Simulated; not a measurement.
Task: energies of removing a hydrogen of C2H6O2Si, SMILES O=CC(O)[SiH3], with the program, Python API. Give the script and its output. Use (for the species named): B3LYP, def2-SVP basis, multiplicity 1, D4 dispersion.

The script reads `c2h6o2si.xyz`:
```text
11

O    -1.59960   -0.47510    1.70780
C    -0.54400   -0.03410    1.33850
C     0.12220   -0.56300    0.08030
O    -0.57460   -1.60360   -0.47900
Si    0.63750    0.83220   -1.07650
H     0.01930    0.72360    1.93830
H     1.10250   -1.04260    0.44690
H    -1.43310   -1.64450    0.05010
H     1.45480    0.37220   -2.16160
H    -0.56260    1.55390   -1.54490
H     1.44300    1.82400   -0.27940
```

`run_bde.py`
```python
import dft as az


def single_point(molecule, charge=0, unpaired=0):
    calc = (
        molecule.calculation()
        .basis(gaussian="def2-SVP")
        .functional("B3LYP", dispersion="d4")
    )
    if charge:
        calc = calc.charge(charge)
    if unpaired:
        calc = calc.spin("collinear", total=unpaired)
    return calc.run(threads=1, pin="off").report["free_energy_ev"]

def without(molecule, index):
    rest = az.Crystal.molecule()
    for i, site in enumerate(molecule.cartesian_sites):
        if i != index:
            rest = rest.atom(site.symbol, site.position_ang)
    return rest


def main() -> None:
    geometry = az.Crystal.molecule_from_extxyz("c2h6o2si.xyz")

    whole = single_point(geometry, 0)
    hydrogen = single_point(az.Crystal.molecule().atom("H", (0, 0, 0)), 0, 1)
    print(f"E(molecule) = {whole:.5f} eV, E(H) = {hydrogen:.5f} eV")
    for index in [5, 6, 7]:
        radical = single_point(without(geometry, index), 0, 1)
        print(f"H{index}: homolysis {(radical + hydrogen - whole):.3f} eV")
        anion = single_point(without(geometry, index), -1)
        print(f"H{index}: loss of a proton {(anion - whole):.3f} eV")


if __name__ == "__main__":
    main()
```

`python run_bde.py` gives:
```text
E(molecule) = -14136.17763 eV, E(H) = -13.63995 eV
H5: homolysis 4.250 eV
H5: loss of a proton 17.619 eV
H6: homolysis 3.773 eV
H6: loss of a proton 16.245 eV
H7: homolysis 4.703 eV
H7: loss of a proton 16.760 eV
```

Total energies depend on the basis set; only differences at equal settings carry meaning. The geometry is a force-field or estimated start, not a minimum of this method, and the basis set is short of its limit. All parts are taken at fixed geometry, without zero-point energy. b3lyp holds the VWN-RPA fit, as in Gaussian; the form of ORCA and Turbomole is b3lyp5. Anions want diffuse functions, which this basis lacks. Wall time of the script: 62 s on 1 thread of Arm Neoverse N1, with other jobs on the host, peak memory 0.33 GiB.
